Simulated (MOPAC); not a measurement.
# PM6-D3 run of Si2NH5Cl (SMILES [SiH2]N[SiH2]Cl)

Aim: the vertical ionisation energy of Si2NH5Cl at PM6-D3, from 2 runs. 

The results are computed with MOPAC 23.2.5.

13 further runs of the same task are left out: 13 set aside as unsound or not needed.

## 1. Starting point

The species is Si2NH5Cl (9 atoms), meant as a doublet with charge 0. SMILES: `[SiH2]N[SiH2]Cl`. The shape was relaxed beforehand at PM6-D3. This is one conformer, not always the lowest.

Bond lengths: Si1–N2 1.765 Å, N2–Si3 1.733 Å, Si3–Cl4 2.044 Å, Si1–H5 1.479 Å, Si1–H6 1.480 Å, N2–H7 1.039 Å, Si3–H8 1.460 Å, Si3–H9 1.459 Å. Some angles: Si1–N2–Si3 126.3°, N2–Si3–Cl4 113.4°, Si1–N2–H7 116.1°, Si3–N2–H7 117.0°, N2–Si1–H5 112.6°, N2–Si1–H6 114.5°, N2–Si3–H8 109.4°, N2–Si3–H9 108.1°, Cl4–Si3–H8 107.2°, Cl4–Si3–H9 106.6°.

## 2. Vibrational wavenumbers at PM6-D3

calc.mop

```
PM6-D3 FORCE UHF THERMO(298,398,100) THREADS=1 AUX(PRECISION=6)

[SiH2]N[SiH2]Cl
Si     0.492443 +1     1.577944 +1     0.723569 +1
N      0.421746 +1     0.299356 +1    -0.490912 +1
Si    -0.331728 +1    -1.249729 +1    -0.305102 +1
Cl     0.836303 +1    -2.606667 +1     0.680275 +1
H      0.485254 +1     2.931017 +1     0.126309 +1
H     -0.533867 +1     1.472608 +1     1.784790 +1
H      1.009140 +1     0.438892 +1    -1.335958 +1
H     -1.563277 +1    -1.101896 +1     0.464180 +1
H     -0.577917 +1    -1.797935 +1    -1.634968 +1
```

Launch:

```sh
$ mopac calc.mop
```

calc.out:

```text
MOPAC v23.2.5
PM6-D3 CALCULATION RESULTS

 *  PM6-D3     - CORRECT DISPERSION USING D3 METHOD
 *  UHF        - UNRESTRICTED HARTREE-FOCK CALCULATION
 *  FORCE      - FORCE CALCULATION SPECIFIED
 *  THREADS=1  - MULTI-THREADING NOT USED
 *  AUX        - OUTPUT AUXILIARY INFORMATION
 *  THERMO     - THERMODYNAMIC QUANTITIES TO BE CALCULATED
PM6-D3 FORCE UHF THERMO(298,398,100) THREADS=1 AUX(PRECISION=6)

 [SiH2]N[SiH2]Cl
   ATOM   CHEMICAL          X               Y               Z
  NUMBER   SYMBOL      (ANGSTROMS)     (ANGSTROMS)     (ANGSTROMS)

     1      Si          0.49244300  *   1.57794400  *   0.72356900  *
     2       N          0.42174600  *   0.29935600  *  -0.49091200  *
     3      Si         -0.33172800  *  -1.24972900  *  -0.30510200  *
[... 5 lines of this table left out ...]
     9       H         -0.57791700  *  -1.79793500  *  -1.63496800  *

          CARTESIAN COORDINATES

    NO.       ATOM           X           Y           Z

     1        Si          0.4924      1.5779      0.7236
     2         N          0.4217      0.2994     -0.4909
     3        Si         -0.3317     -1.2497     -0.3051
[... 5 lines of this table left out ...]
     9         H         -0.5779     -1.7979     -1.6350

           Empirical Formula: H5 N Si2 Cl  =     9 atoms

      MOLECULAR POINT GROUP   :   C1

          UHF CALCULATION, NO. OF ALPHA ELECTRONS =   13
                           NO. OF BETA  ELECTRONS =   12

          HEAT OF FORMATION =     -28.194548 KCALS/MOLE

          CARTESIAN COORDINATE DERIVATIVES

   NUMBER  ATOM         X            Y            Z

     1      Si     -0.033733     0.010211    -0.017976
     2       N     -0.010858     0.010010     0.007496
     3      Si     -0.005953    -0.010091    -0.015974
[... 5 lines of this table left out ...]
     9       H      0.014616     0.025313     0.007312

 DIPOLE           X         Y         Z       TOTAL
 POINT-CHG.    -0.968    -1.121     1.764     2.303
 HYBRID         0.714    -0.453    -0.388     0.930
 SUM           -0.254    -1.574     1.376     2.106

          GRADIENT NORM =   0.13730

          MOLECULAR WEIGHT =  110.67

          ROTATIONAL CONSTANTS IN CM(-1)

          A =    0.25856840   B =    0.05078223   C =    0.04559013

           PRINCIPAL MOMENTS OF INERTIA IN UNITS OF 10**(-40)*GRAM-CM**2

          A =      108.2605   B =      551.2312   C =      614.0091

          ORIENTATION OF MOLECULE IN FORCE CALCULATION

    NO.       ATOM         X         Y         Z

     1         Si      -1.9745   -1.0874    0.5731
     2          N      -0.2097   -1.0874    0.5731
     3         Si       0.8149    0.3098    0.5731
[... 5 lines of this table left out ...]
     9          H       2.1371   -0.0960    1.0387

    FIRST DERIVATIVES WILL BE USED IN THE CALCULATION OF SECOND DERIVATIVES

          ESTIMATED TIME TO COMPLETE CALCULATION =        0.63 SECONDS

    FOR POINT-GROUP C1   THERE ARE   1 UNIQUE SYMMETRY FUNCTIONS.

 STEP:   1 TIME =     0.01 SECS, INTEGRAL =      0.01 TIME LEFT: 172799.98
 STEP:   2 TIME =     0.01 SECS, INTEGRAL =      0.02 TIME LEFT: 172799.96
 STEP:   3 TIME =     0.01 SECS, INTEGRAL =      0.04 TIME LEFT: 172799.95
 STEP:   4 TIME =     0.01 SECS, INTEGRAL =      0.04 TIME LEFT: 172799.95
 STEP:   5 TIME =     0.01 SECS, INTEGRAL =      0.05 TIME LEFT: 172799.93
 STEP:   6 TIME =     0.01 SECS, INTEGRAL =      0.07 TIME LEFT: 172799.92
 STEP:   7 TIME =     0.01 SECS, INTEGRAL =      0.08 TIME LEFT: 172799.91
 STEP:   8 TIME =     0.01 SECS, INTEGRAL =      0.09 TIME LEFT: 172799.90
 STEP:   9 TIME =     0.01 SECS, INTEGRAL =      0.10 TIME LEFT: 172799.89
 STEP:  10 TIME =     0.01 SECS, INTEGRAL =      0.11 TIME LEFT: 172799.88
 STEP:  11 TIME =     0.01 SECS, INTEGRAL =      0.12 TIME LEFT: 172799.87
 STEP:  12 TIME =     0.01 SECS, INTEGRAL =      0.12 TIME LEFT: 172799.86
 STEP:  13 TIME =     0.02 SECS, INTEGRAL =      0.14 TIME LEFT: 172799.85
 STEP:  14 TIME =     0.01 SECS, INTEGRAL =      0.15 TIME LEFT: 172799.84
 STEP:  15 TIME =     0.01 SECS, INTEGRAL =      0.16 TIME LEFT: 172799.83
 STEP:  16 TIME =     0.02 SECS, INTEGRAL =      0.18 TIME LEFT: 172799.81
 STEP:  17 TIME =     0.01 SECS, INTEGRAL =      0.18 TIME LEFT: 172799.80
 STEP:  18 TIME =     0.01 SECS, INTEGRAL =      0.20 TIME LEFT: 172799.79
 STEP:  19 TIME =     0.01 SECS, INTEGRAL =      0.21 TIME LEFT: 172799.78
 STEP:  20 TIME =     0.01 SECS, INTEGRAL =      0.21 TIME LEFT: 172799.77
 STEP:  21 TIME =     0.01 SECS, INTEGRAL =      0.23 TIME LEFT: 172799.76
 STEP:  22 TIME =     0.01 SECS, INTEGRAL =      0.23 TIME LEFT: 172799.75
 STEP:  23 TIME =     0.01 SECS, INTEGRAL =      0.24 TIME LEFT: 172799.75
 STEP:  24 TIME =     0.01 SECS, INTEGRAL =      0.25 TIME LEFT: 172799.74
 STEP:  25 TIME =     0.01 SECS, INTEGRAL =      0.26 TIME LEFT: 172799.73
 STEP:  26 TIME =     0.01 SECS, INTEGRAL =      0.27 TIME LEFT: 172799.72
 STEP:  27 TIME =     0.01 SECS, INTEGRAL =      0.28 TIME LEFT: 172799.71

(To convert to Hartree/Bohr^2, multiply by (10^(-21) x N x a0^2)/(4.184 x 627.51) =  0.0642)

           FORCE MATRIX IN MILLIDYNES/ANGSTROM

                 Si  1       N  2      Si  3      Cl  4       H  5       H  6
 ------------------------------------------------------------------------------
    Si    1   6.549697
     N    2   3.202850   8.503578
    Si    3   0.697007   3.764760   8.682589
    Cl    4   0.046410   0.164033   2.096232   2.390504
[... 4 lines of this table left out ...]
     H    9   0.016497   0.247755   2.642550   0.189893   0.002282   0.006146

[... 6 lines left out ...]
          HEAT OF FORMATION =     -28.194548 KCALS/MOLE
[... 35 lines left out ...]
           MASS-WEIGHTED COORDINATE ANALYSIS (NORMAL COORDINATES)
[... 35 lines left out ...]
 TRANSITION DIPOLE   0.0890         Si1 -- H 6         +20.0% (989.9%)      5.9%
[... 7 lines left out ...]
 TRANSITION DIPOLE   0.0906         Si1 -- H 5         +20.1% (362.5%)     33.7%
[... 7 lines left out ...]
 TRANSITION DIPOLE   0.1766         Si1 -- N 2         +20.4% (223.7%)      2.4%
[... 7 lines left out ...]
 TRANSITION DIPOLE   0.2974         Si1 -- N 2         +18.1% (182.0%)      0.3%
[... 7 lines left out ...]
 TRANSITION DIPOLE   0.7010         Si1 -- H 5         +12.8% ( 58.5%)      7.7%
[... 7 lines left out ...]
 TRANSITION DIPOLE   0.6899         Si3 -- H 9         +18.7% ( 71.6%)     37.0%
[... 7 lines left out ...]
 TRANSITION DIPOLE   0.4204         Si1 -- H 6         +31.5% ( 65.1%)      0.3%
[... 7 lines left out ...]
 TRANSITION DIPOLE   0.5868         Si3 -- H 8         +21.2% ( 71.3%)     10.3%
[... 7 lines left out ...]
 TRANSITION DIPOLE   1.2646         Si1 -- N 2         +15.7% ( 46.8%)     46.9%
[... 5 lines left out ...]
 VIBRATION         10   10A          ATOM PAIR     ENERGY CONTRIBUTION    RADIAL
 FREQUENCY           681.03         Si3 -- H 8         +22.5% ( 56.2%)      2.5%
 TRANSITION DIPOLE   0.7917         Si3 -- H 9         +20.0% ( 53.0%)      0.7%
 TRAVEL (Ang.)       0.4567         N 2 -- H 7         +16.3% ( 47.9%)      7.4%
 REDUCED MASS        0.4746         Si1 -- N 2         +11.9% ( 40.8%)     30.8%
 EFFECTIVE MASS      5.1017         N 2 -- Si3         +11.1% ( 39.4%)     24.9%
 FORCE CONSTANT      0.1297

 VIBRATION         11   11A          ATOM PAIR     ENERGY CONTRIBUTION    RADIAL
 FREQUENCY           778.48         Si1 -- N 2         +28.2% ( 74.1%)     51.6%
 TRANSITION DIPOLE   0.6667         N 2 -- Si3         +27.1% ( 72.5%)     33.3%
 TRAVEL (Ang.)       0.1953         Si3 -- H 8         +16.5% ( 56.7%)     11.9%
 REDUCED MASS        2.2719         N 2 -- H 7         +10.3% ( 44.8%)     93.9%
 EFFECTIVE MASS     11.3380
 FORCE CONSTANT      0.8112

 VIBRATION         12   12A          ATOM PAIR     ENERGY CONTRIBUTION    RADIAL
 FREQUENCY           850.83         Si1 -- H 5         +46.1% ( 55.2%)      1.7%
 TRANSITION DIPOLE   0.9339         Si1 -- H 6         +43.6% ( 53.7%)      2.0%
 TRAVEL (Ang.)       0.3897         Si1 -- N 2          +4.1% ( 16.5%)     30.8%
 REDUCED MASS        0.5219         Si1 -- Si3          +2.9% ( 13.9%)     34.6%
 EFFECTIVE MASS      2.0002
 FORCE CONSTANT      0.2226

 VIBRATION         13   13A          ATOM PAIR     ENERGY CONTRIBUTION    RADIAL
 FREQUENCY           866.38         Si3 -- H 9         +31.0% ( 61.1%)      0.1%
 TRANSITION DIPOLE   1.0318         Si3 -- H 8         +22.6% ( 52.2%)      0.1%
 TRAVEL (Ang.)       0.3524         Si1 -- N 2         +15.9% ( 43.8%)     97.5%
 REDUCED MASS        0.6268         N 2 -- H 7         +13.1% ( 39.7%)     20.5%
 EFFECTIVE MASS      4.6157
 FORCE CONSTANT      0.2772

 VIBRATION         14   14A          ATOM PAIR     ENERGY CONTRIBUTION    RADIAL
 FREQUENCY           908.92         N 2 -- H 7         +21.1% ( 51.2%)     22.5%
 TRANSITION DIPOLE   1.3755         N 2 -- Si3         +20.9% ( 50.9%)     86.6%
 TRAVEL (Ang.)       0.2977         Si3 -- H 8         +17.6% ( 46.7%)      0.1%
 REDUCED MASS        0.8372         Si3 -- H 9         +17.2% ( 46.2%)      0.1%
 EFFECTIVE MASS      5.9742         Si1 -- N 2         +15.9% ( 44.4%)     76.9%
 FORCE CONSTANT      0.4075

 VIBRATION         15   15A          ATOM PAIR     ENERGY CONTRIBUTION    RADIAL
 FREQUENCY           940.15         N 2 -- Si3         +23.1% ( 57.9%)     99.7%
 TRANSITION DIPOLE   1.7498         Si3 -- H 9         +21.0% ( 55.1%)      1.0%
 TRAVEL (Ang.)       0.2106         Si3 -- H 8         +18.1% ( 51.2%)      2.9%
 REDUCED MASS        1.6178         N 2 -- H 7         +15.4% ( 47.2%)     95.4%
 EFFECTIVE MASS      7.8117
 FORCE CONSTANT      0.8425

 VIBRATION         16   16A          ATOM PAIR     ENERGY CONTRIBUTION    RADIAL
 FREQUENCY          1053.67         N 2 -- H 7         +58.5% ( 93.7%)      0.0%
 TRANSITION DIPOLE   2.1783         N 2 -- Si3         +19.7% ( 54.4%)     79.9%
 TRAVEL (Ang.)       0.1712         Si1 -- N 2         +18.1% ( 52.0%)     76.2%
 REDUCED MASS        2.1831         Si3 -- H 8          +1.1% ( 12.9%)      0.6%
 EFFECTIVE MASS      6.1902
 FORCE CONSTANT      1.4281

 VIBRATION         17   17A          ATOM PAIR     ENERGY CONTRIBUTION    RADIAL
 FREQUENCY          2072.36         Si1 -- H 6         +53.1% ( 73.1%)     98.0%
 TRANSITION DIPOLE   0.1857         Si1 -- H 5         +46.6% ( 68.4%)     97.4%
 TRAVEL (Ang.)       0.2557         Si1 -- N 2          +0.2% (  4.2%)     63.0%
 REDUCED MASS        0.4978         Si1 -- Si3          +0.1% (  3.9%)     40.4%
 EFFECTIVE MASS      1.2448
 FORCE CONSTANT      1.2596

 VIBRATION         18   18A          ATOM PAIR     ENERGY CONTRIBUTION    RADIAL
 FREQUENCY          2099.45         Si1 -- H 5         +53.0% ( 73.0%)     98.4%
 TRANSITION DIPOLE   0.0660         Si1 -- H 6         +46.5% ( 68.4%)     98.0%
 TRAVEL (Ang.)       0.2488         Si1 -- Si3          +0.2% (  4.9%)     20.0%
 REDUCED MASS        0.5188         Si1 -- N 2          +0.2% (  4.9%)      0.0%
 EFFECTIVE MASS      1.4412
 FORCE CONSTANT      1.3473

 VIBRATION         19   19A          ATOM PAIR     ENERGY CONTRIBUTION    RADIAL
 FREQUENCY          2157.86         Si3 -- H 8         +54.2% ( 73.5%)     97.3%
 TRANSITION DIPOLE   0.0705         Si3 -- H 9         +45.4% ( 67.2%)     96.3%
 TRAVEL (Ang.)       0.2502         N 2 -- Si3          +0.1% (  3.8%)     38.3%
 REDUCED MASS        0.4994         Si1 -- Si3          +0.1% (  3.8%)     30.2%
 EFFECTIVE MASS      1.2347
 FORCE CONSTANT      1.3700

 VIBRATION         20   20A          ATOM PAIR     ENERGY CONTRIBUTION    RADIAL
 FREQUENCY          2159.73         Si3 -- H 9         +53.9% ( 74.2%)     98.7%
 TRANSITION DIPOLE   0.1802         Si3 -- H 8         +45.3% ( 68.0%)     98.1%
 TRAVEL (Ang.)       0.2451         Si1 -- Si3          +0.3% (  5.2%)     21.8%
 REDUCED MASS        0.5197         N 2 -- Si3          +0.3% (  5.2%)      0.0%
 EFFECTIVE MASS      1.4432
 FORCE CONSTANT      1.4282

 VIBRATION         21   21A          ATOM PAIR     ENERGY CONTRIBUTION    RADIAL
 FREQUENCY          2718.98         N 2 -- H 7         +99.0% (100.0%)    100.0%
 TRANSITION DIPOLE   1.1886         Si1 -- N 2          +0.5% (  7.1%)     16.2%
 TRAVEL (Ang.)       0.1623         N 2 -- Si3          +0.5% (  7.1%)     18.2%
 REDUCED MASS        0.9418
 EFFECTIVE MASS      1.3485
 FORCE CONSTANT      4.1024

      SYMMETRY NUMBER FOR POINT-GROUP C1  =  1

          SYSTEM IS A GROUND STATE

 [SiH2]N[SiH2]Cl

          MOLECULE IS NOT LINEAR

          THERE ARE 21 GENUINE VIBRATIONS IN THIS SYSTEM
          THIS THERMODYNAMICS CALCULATION IS LIMITED TO
          MOLECULES WHICH HAVE NO INTERNAL ROTATIONS

                    CALCULATED THERMODYNAMIC PROPERTIES
                                          *
   TEMP. (K)   PARTITION FUNCTION   H.O.F.    ENTHALPY  HEAT CAPACITY ENTROPY
                                   KCAL/MOL   CAL/MOLE    CAL/K/MOL  CAL/K/MOL

 298.00  VIB.     0.1434D+03                  2706.6239    17.4354    18.9504
         ROT.     0.2159D+06                   888.2803     2.9808    27.3891
         INT.     0.3097D+08                  3594.9042    20.4162    46.3395
[... 13 lines of this table left out ...]
         TOT.                      -25.425    7845.3194    29.7890    94.3418

   *: NOTE: HEATS OF FORMATION ARE RELATIVE TO THE
            ELEMENTS IN THEIR STANDARD STATE AT 298K
              (=  Standard Enthalpy of Formation).

            Hvib:  Zero-point energy is not included.
                   frequencies of less than zero cm-1 are not included.
            Hrot = (3/2)RT
            Htra = (3/2)RT + pV = (5/2)RT

            Heat capacity is Cp, not Cv

           FORCE CONSTANT IN CARTESIAN COORDINATES (Millidynes/A)

    ATOM   CHEMICAL       X               Y               Z
   NUMBER   SYMBOL  FORCE CONSTANT  FORCE CONSTANT  FORCE CONSTANT

      1      Si        4.908415        3.783377        1.702773
      2       N        5.866272        5.992241        1.148999
      3      Si        5.092261        5.762665        3.851044
[... 5 lines of this table left out ...]
      9       H        2.247995        0.508117        0.577804

 *                    *
 * JOB ENDED NORMALLY *
 *                    *

 TOTAL JOB TIME:             0.29 SECONDS

 == MOPAC DONE ==
```

It took 0.32 s on 1 thread of Intel Xeon 6975P-C (Granite Rapids), shared host.

[end of part 1 of 2]
